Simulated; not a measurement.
# ZrNbCrMo: random occupations of a lattice

This session takes ZrNbCrMo and sets out to place the elements on a lattice in several ways and compare the relaxed cells.

Method: DFT r2SCAN, scalar-relativistic, plane waves, PAW.

### Step 1. Starting point

The cell holds 20 atoms (Cr5Mo5Nb5Zr5): a = 6.889 Å, b = 6.889 Å, c = 7.729 Å, α = 76.09°, β = 76.09°, γ = 85.46°.

The sites of an ideal hcp lattice, at a guessed lattice constant, take 5 Mo, 5 Nb, 5 Cr, 5 Zr (sublattices apart by semicolons), with a shake of 0.02 Å. Warren-Cowley parameters of the first shell (negative: unlike neighbours preferred): Cr-Mo -0.27, Cr-Nb +0.07, Cr-Zr -0.13, Mo-Nb -0.07, Mo-Zr -0.13, Nb-Zr -0.20. In a cell this small the draw can fall short of the order aimed at.

Structure file:

```
CELL_PARAMETERS angstrom
4.38218 -2.53005 -4.67433
4.38218 -2.53005 4.67433
-1.46073 -7.59016 0.00000
ATOMIC_POSITIONS crystal
Cr 0.83936 0.09469 0.80110
Cr 0.55461 0.31097 0.60235
Cr 0.36691 0.10641 0.39957
Cr 0.15374 0.90774 0.20499
Cr 0.75917 0.51084 0.79949
Zr 0.94206 0.19876 0.39655
Zr 0.44049 0.69358 0.39828
Zr 0.95531 0.70621 0.00522
Zr 0.65151 0.41345 0.19919
Zr 0.25363 0.00219 0.80210
Nb 0.64193 0.89411 0.60177
Nb 0.24208 0.49509 0.19618
Nb 0.03932 0.29112 0.00261
Nb 0.73804 0.98781 0.20025
Nb 0.34190 0.58933 0.80005
Mo 0.13988 0.39775 0.60369
Mo 0.53968 0.78725 0.00237
Mo 0.05628 0.81102 0.59905
Mo 0.86114 0.60459 0.39913
Mo 0.46130 0.21031 0.00216
```

### Step 2. Relaxation without symmetry, coarse mesh

Cell and atoms move without symmetry, on a coarse mesh with loose thresholds.

input.yaml reads:

```yaml
crystal:
  lattice:
    - [4.38218195, -2.53005392, -4.67432741]
    - [4.38218195, -2.53005392, 4.67432741]
    - [-1.4607273, -7.59016176, 0.0]
  atoms:
    - { symbol: Cr, position: [0.8393634773, 0.0946893021, 0.8011044332], spin: 3.0 }
    - { symbol: Cr, position: [0.5546051636, 0.3109681714, 0.6023469548], spin: -3.0 }
    - { symbol: Cr, position: [0.3669135031, 0.1064140834, 0.3995650714], spin: 3.0 }
    - { symbol: Cr, position: [0.1537378017, 0.9077440259, 0.2049910401], spin: -3.0 }
    - { symbol: Cr, position: [0.7591700978, 0.5108447678, 0.7994891818], spin: -3.0 }
    - { symbol: Zr, position: [0.9420607454, 0.1987608417, 0.3965513222] }
    - { symbol: Zr, position: [0.4404921346, 0.6935766343, 0.3982771109] }
    - { symbol: Zr, position: [0.9553104095, 0.7062075839, 0.0052229708] }
    - { symbol: Zr, position: [0.6515055279, 0.4134502762, 0.1991924729] }
    - { symbol: Zr, position: [0.2536285476, 0.0021949615, 0.8020970957] }
    - { symbol: Nb, position: [0.6419262615, 0.8941051693, 0.6017702371] }
    - { symbol: Nb, position: [0.2420796843, 0.495088847, 0.1961848175] }
    - { symbol: Nb, position: [0.039322555, 0.2911181601, 0.0026099849] }
    - { symbol: Nb, position: [0.7380367499, 0.9878075713, 0.2002506648] }
    - { symbol: Nb, position: [0.3419020354, 0.5893317058, 0.8000525929] }
    - { symbol: Mo, position: [0.1398790648, 0.3977504572, 0.6036850071] }
    - { symbol: Mo, position: [0.5396809885, 0.7872536757, 0.0023718522] }
    - { symbol: Mo, position: [0.0562773848, 0.8110169154, 0.5990517092] }
    - { symbol: Mo, position: [0.8611405453, 0.6045945083, 0.399134798] }
    - { symbol: Mo, position: [0.4612962955, 0.2103073636, 0.0021620216] }
  symmetry: { detect: false }
basis:
  ecutwfc: 500
kpoints:
  mp_grid: { grid: [2, 2, 2], shift: [0.5, 0.5, 0.5] }
hamiltonian:
  xc: r2scan
scf:
  occupations: { method: gaussian, width: 0.1 }
  lower_state_search: "off"
output:
  forces: true
  stress: true
  eigenvalues: true
  populations: true
magnetization:
  spin_polarized: true
relax:
  adjacent_minimum: "off"
  f_tol: 0.04
  max_steps: 50
  cell: { stress_tol: 0.3 }
```

Started as:

```
dft run input.yaml --threads 4 --pin off --max-ram 9216MiB --backend cpu --events-out ev --progress --plain --runs-dir out
```

What it wrote:

```text
Warning: RAYON_NUM_THREADS=4 ignored (pool sized by the plan → 4); use --threads N
Engine: dft, x86_64-unknown-linux-gnu
Pseudopotentials: kind: paw
Pseudopotential: Cr, paw, valence charge 14, recommended cutoff 500 eV (meta_gga), Cr.paw
Pseudopotential: Zr, paw, valence charge 12, recommended cutoff 500 eV (meta_gga), Zr.paw
Pseudopotential: Nb, paw, valence charge 13, recommended cutoff 500 eV (meta_gga), Nb.paw
Pseudopotential: Mo, paw, valence charge 14, recommended cutoff 500 eV (meta_gga), Mo.paw
Functional definition: r2SCAN
  parameter k0 = 0.174
  parameter k1 = 0.065
  parameter a1 = 4.9479
  exchange = r2scan_x(k0 = k0, k1 = k1, a1 = a1)
  correlation = r2scan_c
Crystal: 20 atoms, lattice volume = 345.500 Å³
Basis set: ecut = 500 eV, 8751 PW (Γ), exchange–correlation on 216×216×240 points (64 copies of the dense FFT grid, shifted against one another)
Bands: 168, of which v1, the nominal top of the filled ones, is band 133 counted from 1 (132 counted from 0)
Symmetry: 1 space group operations
k-points: 4 of 8 (time reversal used)
Non-local potential: Cr, projectors of the file, l = 0: 3, l = 1: 2, l = 2: 3, l = 3: 1
Non-local potential: Zr, projectors of the file, l = 0: 3, l = 1: 2, l = 2: 2, l = 3: 2
Non-local potential: Nb, projectors of the file, l = 0: 3, l = 1: 2, l = 2: 2, l = 3: 1
Non-local potential: Mo, projectors of the file, l = 0: 3, l = 1: 2, l = 2: 2, l = 3: 1
PAW form: soft (Blöchl's): semilocal exchange-correlation on the pseudo side does not see the compensation charge
PAW frozen core: Cr, regenerated for the run's functional (the file was generated under x = pbe(κ = 0.804, μ = 0.2195149727645171), c = pbe(β = 0.06672455060314922))
PAW frozen core: Zr, regenerated for the run's functional (the file was generated under x = pbe(κ = 0.804, μ = 0.2195149727645171), c = pbe(β = 0.06672455060314922))
PAW frozen core: Nb, regenerated for the run's functional (the file was generated under x = pbe(κ = 0.804, μ = 0.2195149727645171), c = pbe(β = 0.06672455060314922))
PAW frozen core: Mo, regenerated for the run's functional (the file was generated under x = pbe(κ = 0.804, μ = 0.2195149727645171), c = pbe(β = 0.06672455060314922))
PAW one-centre angular grid: Cr, 590 points (default); XC on 160 Gauss nodes
PAW one-centre angular grid: Zr, 590 points (default); XC on 160 Gauss nodes
PAW one-centre angular grid: Nb, 590 points (default); XC on 160 Gauss nodes
PAW one-centre angular grid: Mo, 590 points (default); XC on 160 Gauss nodes
Initial density: superposition of atomic densities (chi_scale 0.1, normalization cell, long waves kept (reshape's long-wave potential 0.02 eV rms))
Starting moments: Σ|m| = 15 μB on 5 of 20 sites
Initial wavefunctions: pseudopotential atomic-orbital guess
Functional: x = r2scan, c = r2scan; τ floored in thin density (d = 2e-4 eV/Å³)
SCF iter   1: F=-85285.202424 eV  HF=-85563.766068 eV  |F-HF|=2.79e2  |Δ(HF+E_count)|=         —  Δρ=9.60e-2 (↑8.68e-2 ↓9.60e-2)  dr2=3.04e2  dr2_τ=2.00e0  dr2_m=1.19e0  M=-2.474 μB ∫|m|=13.680 μB  β_m=0.30  ethr=3.10e-3  ⟨swp⟩=4.0  Hψ=4485  notcnv=0  defer=5
preconditioner: auto → Kerker (q_TF=auto, 2.610 Å⁻¹)  [metal: Δε(μ)=0.020 eV  Ē_g=4.079 eV  σ=0.100 eV  W_gap=0.11  n_scr=102 (ndim 8)  ℏωp=20.5 eV  f_vac=0.000  D(μ)=29.51/eV (n_scr^D=358)]
spin=Collinear: Kerker preconditioning applied to the charge; magnetization (m = ρ↑ − ρ↓) channel mixes plain (no charge-response kernel on spin).
SCF iter   2: F=-85495.109884 eV  HF=-85536.138720 eV  |F-HF|=4.10e1  |Δ(HF+E_count)|=    2.76e1  Δρ=5.25e-2 (↑4.37e-2 ↓5.25e-2)  dr2=5.02e1  dr2_τ=9.67e-1  dr2_m=1.33e0  M=-3.705 μB ∫|m|=17.047 μB  β_m=0.30  ethr=3.10e-3  ⟨swp⟩=3.0  Hψ=2842  notcnv=0  defer=171  κ⁻¹=1.0e0(r=1)
SCF iter   3: F=-85518.951467 eV  HF=-85535.595541 eV  |F-HF|=1.66e1  |Δ(HF+E_count)|=   5.43e-1  Δρ=3.40e-2 (↑2.86e-2 ↓3.40e-2)  dr2=2.11e1  dr2_τ=3.24e-1  dr2_m=1.45e-1  M=-2.982 μB ∫|m|=16.233 μB  β_m=0.30  ethr=3.10e-3  ⟨swp⟩=2.9  Hψ=2859  notcnv=0  defer=170  κ⁻¹=2.2e-1(r=2)
[... 21 lines left out ...]
[... 21 lines left out ...]
relax step   2: F+E_penalty+E_count = -85536.64000632 eV  Δ(F+E_penalty+E_count) = -1.686e0 eV  max|allowed force component| = 9.103e-1 eV/Å  Δτ_max = 0.1949 Å  P = -4.308 GPa  Ω = 371.651 Å³  energy of the carried Pulay correction = -1.492e-2 eV  (13 SCF iters, dr2 threshold 2.00e-6 eV, accepted)
[... 57 lines left out ...]
relax step   5: F+E_penalty+E_count = -85539.33708152 eV  Δ(F+E_penalty+E_count) = -1.271e0 eV  max|allowed force component| = 1.079e0 eV/Å  Δτ_max = 0.2000 Å  P = +0.555 GPa  Ω = 355.449 Å³  energy of the carried Pulay correction = -5.809e-3 eV  (13 SCF iters, dr2 threshold 2.00e-6 eV, accepted)
[... 40 lines left out ...]
relax step   7: F+E_penalty+E_count = -85541.57578192 eV  Δ(F+E_penalty+E_count) = -9.917e-1 eV  max|allowed force component| = 7.160e-1 eV/Å  Δτ_max = 0.1914 Å  P = -0.989 GPa  Ω = 350.530 Å³  energy of the carried Pulay correction = -2.957e-3 eV  (13 SCF iters, dr2 threshold 2.00e-6 eV, accepted)
Step cancelled. What follows is not a result of the run: it is the report of the last solve that finished, which converged after 13 SCF iterations.
Magnetization: -3.3601 μB (130.8199 up, 134.1801 down)
Absolute magnetization: 18.7648 μB (∫|ρ↑−ρ↓|, with the PAW one-centre terms)
Spin contamination: 7.0981 ħ² per cell (⟨S²⟩ above its minimum at these occupations)
Per-site moments (μB) at R_I (Å): [(2.508774336415064, 1.0737483591003825), (-2.90631618417209, 1.0620681835845673), (2.727137941495916, 1.0526784535120692), (-2.782661691619291, 1.0526784535120692), (-2.7962674265092837, 1.0737483591003825), (-0.01764274917041895, 1.1417246608697267), (-0.00045737058202265524, 1.1760957841838309), (0.08119161941461968, 1.1624614616169466), (0.01301198375825347, 1.1504229474582381), (-0.070632785460198, 1.1155487233842976), (-0.05021813812964852, 1.0897574683299875), (-0.07697727619624403, 1.1405184941412747), (-0.10061206747415623, 1.1190714263998234), (-0.13079772734233786, 1.1037738272267656), (0.13426794350898594, 1.09014508652597), (0.08599886950752056, 1.09014508652597), (0.2077158441936691, 1.1032565457101229), (0.06852410969748644, 1.097524467439101), (0.25546254614013897, 1.097524467439101), (-0.14086644998331077, 1.1032565457101229)]
Free energy (F): -85541.575782 eV
Harris-Foulkes:  -85541.575782 eV  (|F-HF|=7.49e-8)
Internal energy: -85541.476557 eV  (E = F + TS)
E sigma→0 (E₀):  -85541.526170 eV
Entropy (-TS):   -0.099225 eV (-4.961 meV/atom)
Fermi energy:    16.926070 eV
--- Per-component energies (eV) ---
  E_band       = -2331.351150
  E_kinetic    = 7548.020247
  E_local      = -18321.789967  (includes V_loc(G=0)·N_el)
  E_nonlocal   = 2125.351126
  E_hartree    = 6734.926345
  E_xc         = -3201.193132
  E_vxc        = -4514.683743  (∫ρ·V_xc dr)
  E_paw        = -52419.456688  (= ΣΔE_a)
  E_vpaw       = -2924.437873  (= ΣTr[D̂ρ^β])
  E_aug_tail   = 0.001163  (compensation charges beyond the density's cutoff)
  E_vtau       = 286.325572  (kinetic-family band-sum trace: ∫τ·v_τ [+ j·A + Jᵃ·Aᵃ] dr)
  E_ewald      = -28003.082136
  E_core_change = -4.253517  (= ΣΔE_core)
  E_smearing   = -0.099225  (= −TS)
  E_closure    = 0.000000  (closes the sum)
  Σ components = -85541.575782   (vs F -85541.575782, Δ=0.00e0)
--- Forces (eV/Å), atoms counted from 1 ---
  atom   1  Cr    -0.10073963    -0.31477392    -0.04210299
  atom   2  Cr    -0.00751053     0.13896165     0.20434437
  atom   3  Cr     0.10841408     0.47531515    -0.11607732
  atom   4  Cr    -0.01832520     0.71601151     0.01713439
  atom   5  Cr    -0.00115258     0.33975082     0.20420669
  atom   6  Zr    -0.15076830     0.18690914     0.04936723
  atom   7  Zr    -0.08615520     0.32925396    -0.29662183
  atom   8  Zr    -0.23746607    -0.14807199     0.06395472
  atom   9  Zr     0.02600460    -0.02005196     0.12074170
  atom  10  Zr     0.21783435    -0.29778091     0.04342106
  atom  11  Nb    -0.01225964     0.11636136    -0.00948963
  atom  12  Nb    -0.03955658    -0.17284996    -0.15246678
  atom  13  Nb     0.12629827    -0.23005548    -0.20668115
  atom  14  Nb    -0.11652610     0.16133960     0.32646952
  atom  15  Nb     0.10449017    -0.36625702     0.04046915
  atom  16  Mo     0.02336436     0.23211197    -0.01593592
  atom  17  Mo    -0.38047057    -0.03898046     0.05444303
  atom  18  Mo    -0.38217991    -0.02688246    -0.24900293
  atom  19  Mo     0.65925191    -0.42925732    -0.05314895
  atom  20  Mo     0.26712654    -0.65071716     0.01685119
  max |Σ_I F_I| component: 3.37e-4 eV/Å
--- Stress (GPa, compression-positive) ---
       -0.072722      -1.235143       0.765133
       -1.235139      -0.765154      -0.594748
        0.765135      -0.594742      -2.409648
  P = ⅓ Tr σ = -1.0825 GPa (-10.825 kbar)
--- Band table (eV; the first three rows and the last of 8) ---
[... 4 lines left out ...]
End of that report.
Error: SIGTERM received: cancelled by the caller after 7 completed ionic steps
```

Run time: 13 min. Hardware: 4 threads of Intel Xeon Platinum 8259CL at 2.50GHz (Skylake/Cascade Lake), shared host.

Step by step:

```
step  energy from step 1 (eV/cell)  largest force component (eV/Å)  pressure (GPa)  volume (Å³)
   1                        0.0000                          1.7384            6.34       345.50
   2                       -1.6858                          0.9103           -4.31       371.65
   3                       -2.3499                          2.9451            0.18       363.14
   4                       -3.1123                          1.0242            0.47       359.08
   5                       -4.3829                          1.0794            0.56       355.45
   6                       -5.6299                          0.9738           -0.12       352.81
   7                       -6.6216                          0.7160           -0.99       350.53
```

Step 1 is the start. The job hit its time limit at 7 steps, unconverged.

| input's cell | before | last step | change |
| --- | --- | --- | --- |
| a (Å) | 6.889 | 7.203 | +4.6 % |
| b (Å) | 6.889 | 7.002 | +1.6 % |
| c (Å) | 7.729 | 7.116 | -7.9 % |
| α (°) | 76.09 | 82.10 | +6.01° |
| β (°) | 76.09 | 82.10 | +6.02° |
| γ (°) | 85.46 | 83.60 | -1.86° |
| volume (Å³/atom) | 17.28 | 17.53 | +1.5 % |

Largest move: Mo20, 0.48 Å, apart from the change of the cell.

(Continued in part 2 of 2.)
